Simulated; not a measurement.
# Li3Fe: a trial structure relaxed, part 2 of 2

Aim: relax Li3Fe from this start, Ni3Sn (D0_19) type (P6_3/mmc, No. 194), and see where it ends.

DFT PBE, scalar-relativistic, plane waves, PAW.

## Step 4: The relaxation

Input file input.yaml:

```yaml
crystal:
  lattice:
    - [5.5628690564, 0.0, 0.0]
    - [-2.7814345282, 4.8175859207, 0.0]
    - [0.0, 0.0, 4.560544506]
  atoms:
    - { symbol: Li, position: [0.827474032, 0.6549480641, 0.25] }
    - { symbol: Li, position: [0.172525968, 0.827474032, 0.75] }
    - { symbol: Li, position: [0.3450519359, 0.172525968, 0.25] }
    - { symbol: Li, position: [0.172525968, 0.3450519359, 0.75] }
    - { symbol: Li, position: [0.827474032, 0.172525968, 0.25] }
    - { symbol: Li, position: [0.6549480641, 0.827474032, 0.75] }
    - { symbol: Fe, position: [0.3333333333, 0.6666666667, 0.25], spin: 3.19 }
    - { symbol: Fe, position: [0.6666666667, 0.3333333333, 0.75], spin: 3.19 }
basis:
  ecutwfc: 420
kpoints:
  mp_grid: { grid: [12, 12, 8] }
hamiltonian:
  xc: pbe
scf:
  occupations: { method: gaussian, width: 0.1 }
output:
  forces: true
  stress: true
  eigenvalues: true
  populations: true
magnetization:
  spin_polarized: true
relax:
  adjacent_minimum: "off"
  f_tol: 0.01
  max_steps: 80
  cell: { stress_tol: 0.05 }
```

Started as:

```bash
> dft run input.yaml --threads 1 --pin off --max-ram 2560MiB --backend cpu --events-out ev --progress --plain --runs-dir out
```

Standard output:

```text
Warning: RAYON_NUM_THREADS=1 ignored (pool sized by the plan → 1); use --threads N
Engine: dft, aarch64-unknown-linux-gnu
Pseudopotentials: kind: paw
Pseudopotential: Li, paw, valence charge 3, recommended cutoff 420 eV (normal), Li.paw
Pseudopotential: Fe, paw, valence charge 16, recommended cutoff 420 eV (normal), Fe.paw
Functional definition: PBE
  parameter kappa = 0.804
  parameter beta = 0.06672455060314922
  exchange = pbe_x(kappa = kappa, mu = beta*pi^2/3)
  correlation = pbe_c(beta = beta)
Crystal: 8 atoms, lattice volume = 122.221 Å³
Basis set: ecut = 420 eV, 2355 PW (Γ), exchange–correlation on 80×80×64 points (8 copies of the dense FFT grid, shifted against one another)
Bands: 37, of which v1, the nominal top of the filled ones, is band 25 counted from 1 (24 counted from 0)
Symmetry: 24 space group operations
Space group: P63/mmc (ITA 194), of the structure as read, at distance tolerance 5.0e-5 Å
Magnetic group: BNS 194.263 (UNI 1493), of the structure as read, at distance tolerance 5.0e-5 Å
k-points: 95 of 1152
Non-local potential: Li, projectors of the file, l = 0: 3, l = 1: 2, l = 2: 1
Non-local potential: Fe, projectors of the file, l = 0: 3, l = 1: 2, l = 2: 3, l = 3: 1
PAW form: soft (Blöchl's): semilocal exchange-correlation on the pseudo side does not see the compensation charge
PAW one-centre angular grid: Li, 110 points (default); XC on 64 Gauss nodes
PAW one-centre angular grid: Fe, 590 points (default); XC on 64 Gauss nodes
Initial density: superposition of atomic densities (chi_scale 0.1, normalization cell, long waves kept (reshape's long-wave potential 0.01 eV rms))
Starting moments: Σ|m| = 6.38 μB on 2 of 8 sites
Initial wavefunctions: pseudopotential atomic-orbital guess
Functional: x = pbe(κ = 0.804, μ = 0.2195149727645171), c = pbe(β = 0.06672455060314922)
SCF iter   1: F=—  HF=-10185.953381 eV  |F-HF|=—  |Δ(HF+E_count)|=         —  Δρ=2.88e-2 (↑8.62e-3 ↓2.88e-2)  dr2=2.30e0  dr2_m=1.45e-1  M=6.122 μB ∫|m|=7.021 μB  β_m=0.30  ethr=3.10e-3  ⟨swp⟩=8.3  Hψ=29773  notcnv=0  defer=30
Mixer restart at iter 1: flushing history
preconditioner: auto → Kerker (q_TF=auto, 2.351 Å⁻¹)  [metal: Δε(μ)=0.002 eV  Ē_g=4.940 eV  σ=0.100 eV  W_gap=0.01  n_scr=26 (ndim 8)  ℏωp=15.8 eV  f_vac=0.000  D(μ)=10.02/eV (n_scr^D=130)]
spin=Collinear: Kerker preconditioning applied to the charge; magnetization (m = ρ↑ − ρ↓) channel mixes plain (no charge-response kernel on spin).
SCF iter   2: F=—  HF=-10185.353997 eV  |F-HF|=—  |Δ(HF+E_count)|=   5.99e-1  Δρ=1.13e-2 (↑1.12e-2 ↓1.13e-2)  dr2=2.97e-1  dr2_m=8.31e-2  M=5.945 μB ∫|m|=7.001 μB  β_m=0.36  ethr=3.10e-3  ⟨swp⟩=2.0  Hψ=10563  notcnv=0  defer=764
SCF iter   3: F=—  HF=-10185.461688 eV  |F-HF|=—  |Δ(HF+E_count)|=         —  Δρ=6.32e-3 (↑6.32e-3 ↓5.62e-3)  dr2=7.61e-2  dr2_m=1.08e-2  M=5.715 μB ∫|m|=6.962 μB  β_m=0.36  ethr=5.93e-4  ⟨swp⟩=2.9  Hψ=11313  notcnv=0  defer=769
Mixer restart at iter 3: flushing history
SCF iter   4: F=—  HF=-10185.586941 eV  |F-HF|=—  |Δ(HF+E_count)|=   1.25e-1  Δρ=6.10e-3 (↑3.51e-3 ↓6.10e-3)  dr2=4.96e-2  dr2_m=8.12e-3  M=5.550 μB ∫|m|=6.906 μB  β_m=0.68  ethr=1.52e-4  ⟨swp⟩=2.0  Hψ=9831  notcnv=0  defer=769
SCF iter   5: F=—  HF=-10185.766456 eV  |F-HF|=—  |Δ(HF+E_count)|=   1.80e-1  Δρ=6.89e-3 (↑2.67e-3 ↓6.89e-3)  dr2=4.13e-2  dr2_m=2.29e-2  M=5.324 μB ∫|m|=6.833 μB  β_m=0.71  ethr=9.92e-5  ⟨swp⟩=2.0  Hψ=12894  notcnv=0  defer=769
SCF iter   6: F=—  HF=-10185.824085 eV  |F-HF|=—  |Δ(HF+E_count)|=   5.76e-2  Δρ=6.05e-3 (↑2.03e-3 ↓6.05e-3)  dr2=6.55e-2  dr2_m=6.33e-3  M=5.178 μB ∫|m|=6.786 μB  β_m=0.60  ethr=8.26e-5  ⟨swp⟩=1.8  Hψ=9697  notcnv=0  defer=689
SCF iter   7: F=—  HF=-10185.853095 eV  |F-HF|=—  |Δ(HF+E_count)|=   2.90e-2  Δρ=7.63e-4 (↑7.63e-4 ↓7.32e-4)  dr2=1.70e-3  dr2_m=4.13e-4  M=5.092 μB ∫|m|=6.788 μB  β_m=0.80  ethr=8.26e-5  ⟨swp⟩=2.0  Hψ=11947  notcnv=0  defer=734
SCF iter   8: F=—  HF=-10185.853915 eV  |F-HF|=—  |Δ(HF+E_count)|=   8.20e-4  Δρ=3.74e-4 (↑2.85e-4 ↓3.74e-4)  dr2=3.85e-4  dr2_m=2.98e-5  M=5.064 μB ∫|m|=6.803 μB  β_m=0.90  ethr=3.39e-6  ⟨swp⟩=2.0  Hψ=9775  notcnv=0  defer=731
SCF iter   9: F=—  HF=-10185.854010 eV  |F-HF|=—  |Δ(HF+E_count)|=   9.60e-5  Δρ=2.00e-4 (↑1.84e-4 ↓2.00e-4)  dr2=1.74e-4  dr2_m=2.58e-6  M=5.043 μB ∫|m|=6.813 μB  β_m=0.95  ethr=7.70e-7  ⟨swp⟩=2.0  Hψ=9147  notcnv=0  defer=731
SCF iter  10: F=—  HF=-10185.854008 eV  |F-HF|=—  |Δ(HF+E_count)|=   2.17e-6  Δρ=3.55e-5 (↑3.55e-5 ↓2.97e-5)  dr2=5.37e-6  dr2_m=2.96e-7  M=5.040 μB ∫|m|=6.818 μB  β_m=0.91  ethr=3.47e-7  ⟨swp⟩=1.6  Hψ=7493  notcnv=0  defer=731
SCF iter  11: F=—  HF=-10185.854028 eV  |F-HF|=—  |Δ(HF+E_count)|=   1.98e-5  Δρ=1.44e-5 (↑4.61e-6 ↓1.44e-5)  dr2=1.97e-7  dr2_m=7.51e-8  M=5.039 μB ∫|m|=6.820 μB  β_m=0.95  ethr=1.07e-8  ⟨swp⟩=2.0  Hψ=9121  notcnv=0  defer=731
SCF iter  12: F=—  HF=-10185.854028 eV  |F-HF|=—  |Δ(HF+E_count)|=   2.35e-7  Δρ=4.59e-6 (↑2.21e-6 ↓4.59e-6)  dr2=3.01e-8  dr2_m=5.73e-9  M=5.038 μB ∫|m|=6.821 μB  β_m=0.98  ethr=3.94e-10  ⟨swp⟩=2.0  Hψ=9155  notcnv=0  defer=731
SCF iter  13: F=—  HF=-10185.854028 eV  |F-HF|=—  |Δ(HF+E_count)|=   2.79e-8  Δρ=5.87e-6 (↑1.14e-6 ↓5.87e-6)  dr2=5.76e-8  dr2_m=8.23e-9  M=5.038 μB ∫|m|=6.821 μB  β_m=0.99  ethr=6.01e-11  ⟨swp⟩=2.0  Hψ=9186  notcnv=0  defer=731
SCF iter  14: F=-10185.854028 eV  HF=-10185.854028 eV  |F-HF|=4.48e-8  |Δ(HF+E_count)|=   1.06e-8  Δρ=5.13e-6 (↑1.23e-6 ↓5.13e-6)  dr2=5.15e-8  dr2_m=4.77e-9  M=5.038 μB ∫|m|=6.821 μB  ethr=6.01e-11  ⟨swp⟩=7.4  Hψ=28593  notcnv=0
SCF 1 converged in 14 iterations: F = -10185.854028 eV  dr2 = 5.15e-8
relax step   1: F+E_penalty+E_count = -10185.85402839 eV  Δ(F+E_penalty+E_count) = +0.000e0 eV  max|allowed force component| = 1.388e-2 eV/Å  Δτ_max = 0.0000 Å  P = +0.165 GPa  Ω = 122.221 Å³  (14 SCF iters, dr2 threshold 1.00e-7 eV, accepted)
[... 16 lines left out ...]
relax step   2: F+E_penalty+E_count = -10185.85430716 eV  Δ(F+E_penalty+E_count) = -2.788e-4 eV  max|allowed force component| = 1.341e-2 eV/Å  Δτ_max = 0.0053 Å  P = +0.021 GPa  Ω = 122.790 Å³  energy of the carried Pulay correction = -6.042e-5 eV  (8 SCF iters, dr2 threshold 7.83e-8 eV, accepted)
[... 12 lines left out ...]
relax step   3: F+E_penalty+E_count = -10185.85442059 eV  Δ(F+E_penalty+E_count) = -1.134e-4 eV  max|allowed force component| = 1.611e-4 eV/Å  Δτ_max = 0.0030 Å  P = -0.001 GPa  Ω = 122.941 Å³  energy of the carried Pulay correction = -7.640e-5 eV  (8 SCF iters, dr2 threshold 1.12e-8 eV, accepted)
[... 13 lines left out ...]
relax step   4: F+E_penalty+E_count = -10185.85449284 eV  Δ(F+E_penalty+E_count) = -7.225e-5 eV  max|allowed force component| = 1.500e-4 eV/Å  Δτ_max = 0.0000 Å  P = -0.001 GPa  Ω = 122.941 Å³  stress off target by 5.24e-3 GPa  SCF on the basis re-selected at this cell (its energy is not comparable with the rows above)  (9 SCF iters)
basis re-selected at this cell: Δ(F+E_penalty+E_count) = -7.225e-5 eV, ΔP = -0.000 GPa vs the last step (what re-selecting the basis moved, of the pressure what is left beyond the Pulay correction that the steps carried, after the strain that the cell walked since its last selection, with what the two solves' SCF thresholds leave and, on support functions, any second-order correction that the steps lacked; it is no measure of the basis error at this ecutwfc). This SCF's stress stands 5.24e-3 GPa from its target on what of the cell is left free (relax.cell.stress_tol is 5.00e-2 GPa) and its largest allowed force component is 1.50e-4 eV/Å (relax.f_tol is 1.00e-2 eV/Å): within both
SCF converged after 9 iterations
Magnetization: 5.0528 μB (27.5264 up, 22.4736 down)
Absolute magnetization: 6.8342 μB (∫|ρ↑−ρ↓|)
Spin contamination: 0.7189 ħ² per cell (⟨S²⟩ above its minimum at these occupations)
Per-site moments (μB) at R_I (Å): [(-0.06864094088766085, 1.1110820558719805), (-0.0686409408876612, 1.1110820558719805), (-0.06864094088766122, 1.1110820558719805), (-0.06864094088766184, 1.1110820558719805), (-0.06864094088766123, 1.1110820558719805), (-0.06864094088766116, 1.1110820558719807), (2.9173148722287956, 1.139672047324615), (2.9173148722287956, 1.139672047324615)]
Free energy (F): -10185.854493 eV
Harris-Foulkes:  -10185.854493 eV  (|F-HF|=0.00e0)
Internal energy: -10185.804483 eV  (E = F + TS)
E sigma→0 (E₀):  -10185.829488 eV
Entropy (-TS):   -0.050010 eV (-6.251 meV/atom)
Fermi energy:    4.611698 eV
--- Per-component energies (eV) ---
  E_band       = -1342.530928
  E_kinetic    = 822.887699
  E_local      = -7610.020756  (includes V_loc(G=0)·N_el)
  E_nonlocal   = 255.773174
  E_hartree    = 3127.925715
  E_xc         = -291.694474
  E_vxc        = -375.070966  (∫ρ·V_xc dr)
  E_paw        = -2869.584814  (= ΣΔE_a)
  E_vpaw       = -691.952874  (= ΣTr[D̂ρ^β])
  E_aug_tail   = 0.001652  (compensation charges beyond the density's cutoff)
  E_ewald      = -3621.092679
  E_smearing   = -0.050010  (= −TS)
  E_closure    = -0.000000  (closes the sum)
  Σ components = -10185.854493   (vs F -10185.854493, Δ=0.00e0)
--- Forces (eV/Å), atoms counted from 1 ---
  atom   1  Li     0.00000000     0.00014998     0.00000000
  atom   2  Li    -0.00012989     0.00007499     0.00000000
  atom   3  Li    -0.00012989    -0.00007499     0.00000000
  atom   4  Li     0.00000000    -0.00014998     0.00000000
  atom   5  Li     0.00012989    -0.00007499     0.00000000
  atom   6  Li     0.00012989     0.00007499     0.00000000
  atom   7  Fe     0.00000000     0.00000000     0.00000000
  atom   8  Fe     0.00000000     0.00000000     0.00000000
  max |Σ_I F_I| component: 1.10e-17 eV/Å
--- Stress (GPa, compression-positive) ---
       -0.004349       0.000000       0.000000
        0.000000      -0.004349       0.000000
        0.000000       0.000000       0.005240
  P = ⅓ Tr σ = -0.0012 GPa (-0.012 kbar)
--- Band table (eV; the first three rows and the last of 190) ---
  k-point 0 ↑: bands = ["-83.8948", "-83.8947", "-49.9603", "-49.9603", "-49.9597", "-49.9597", "-49.9457", "-49.9451", "-40.9892", "-40.9582", "-40.9533", "-40.9533", "-40.9390", "-40.9390", "-0.1941", "1.7562", "2.0062", "2.0981", "2.0981", "2.1461", "2.1461", "2.1679", "2.1679", "2.4072", "2.4072", "4.5432", "4.6770", "4.7382", "4.7382", "4.9086", "6.6252", "6.6252", "9.2840", "10.4866", "10.9454", "10.9454", "11.8681"]
[... 3 lines left out ...]
--- Relaxed structure (3 steps of the walk, 3 accepted, 1 SCFs on fresh bases) ---
  F+E_penalty+E_count = -10185.85449284 eV   max|allowed force component| = 1.500e-4 eV/Å   (the final SCF, on the basis selected at the relaxed cell)
  cell:  # Å, volume = 122.9409 Å³
    - [5.575142910448716, 0.0, 0.0]
    - [-2.787571455224358, 4.8282153901772995, 0.0]
    - [0.0, 0.0, 4.567239950538446]
  atoms:
    - { symbol: Li, position: [0.8277108049021925, 0.6554216098043852, 0.24999999999999997] }
    - { symbol: Li, position: [0.17228919509780735, 0.8277108049021926, 0.75] }
    - { symbol: Li, position: [0.3445783901956147, 0.17228919509780735, 0.24999999999999997] }
    - { symbol: Li, position: [0.17228919509780735, 0.3445783901956147, 0.75] }
    - { symbol: Li, position: [0.8277108049021926, 0.17228919509780735, 0.24999999999999997] }
    - { symbol: Li, position: [0.6554216098043854, 0.8277108049021926, 0.75] }
    - { symbol: Fe, position: [0.3333333333333333, 0.6666666666666667, 0.24999999999999997] }
    - { symbol: Fe, position: [0.6666666666666667, 0.3333333333333333, 0.75] }
--- Löwdin populations: 8 sites ---
  site symbol       q [e]    m [muB]
     0     Li      2.8436    -0.0890
     1     Li      2.8436    -0.0890
     2     Li      2.8436    -0.0890
     3     Li      2.8436    -0.0890
     4     Li      2.8436    -0.0890
     5     Li      2.8436    -0.0890
     6     Fe     15.9412     3.0191
     7     Fe     15.9412     3.0191
  spilling = 0.021119 (of n_electrons = 50.000000)
```

It took 3.5 min on 1 thread of Arm Neoverse V2, shared host; peak memory 0.83 GiB.

Relaxation path:

| step | E - E(step 1) (eV/cell) | largest force component (eV/Å) | pressure (GPa) | volume (Å³) |
| --- | --- | --- | --- | --- |
| 1 | 0.0000 | 0.0139 | 0.17 | 122.22 |
| 2 | -0.0003 | 0.0134 | 0.02 | 122.79 |
| 3 | -0.0004 | 0.0002 | 0.00 | 122.94 |
| 4 | -0.0005 | 0.0001 | 0.00 | 122.94 |

Step 1 is the start. Step 4 repeats the geometry before it on a plane-wave basis chosen anew for that cell, so its energy need not be comparable with the rows above.

|  | before | after | change |
| --- | --- | --- | --- |
| a (Å) | 5.563 | 5.575 | +0.2 % |
| b (Å) | 5.563 | 5.575 | +0.2 % |
| c (Å) | 4.561 | 4.567 | +0.1 % |
| volume (Å³/atom) | 15.28 | 15.37 | +0.6 % |
| shortest distance (Å) | 2.684 | 2.694 | +0.4 % |
| space group (0.01 Å) | P6_3/mmc | P6_3/mmc | same |

Forces and stress were held to the start's 24 operations: a distortion of lower symmetry was not tested.

By site:

| atom | moment in the atom's sphere (μB) | Löwdin electrons |
| --- | --- | --- |
| Li1 | -0.07 | 2.84 |
| Li2 | -0.07 | 2.84 |
| Li3 | -0.07 | 2.84 |
| Li4 | -0.07 | 2.84 |
| Li5 | -0.07 | 2.84 |
| Li6 | -0.07 | 2.84 |
| Fe7 | 2.92 | 15.94 |
| Fe8 | 2.92 | 15.94 |

The Löwdin counts miss 1.06 of the 50 electrons, which the atomic orbitals do not span, so they are no charges.

## Step 5: Results

What follows sums up all 2 parts. Changes of volume or cell count from the first structure of part 1.

Formation energies count from the elements, computed with the same settings in runs not shown here.

| quantity | value |
| --- | --- |
| cell | a = 5.575 Å, b = 5.575 Å, c = 4.567 Å, α = 90.00°, β = 90.00°, γ = 120.00° |
| space group | P6_3/mmc (No. 194) |
| volume | 15.37 Å³/atom |
| gap on the mesh | none (metal) |
| formation energy from the elements | +0.407 eV/atom |
| largest moment | 2.92 μB |

In words: The space group stayed P6_3/mmc, and from the first guess the volume went from 11.98 to 15.37 Å³/atom. The formation energy of +0.41 eV/atom is positive, so the elements lie lower than this structure; another structure of the compound can lie lower.
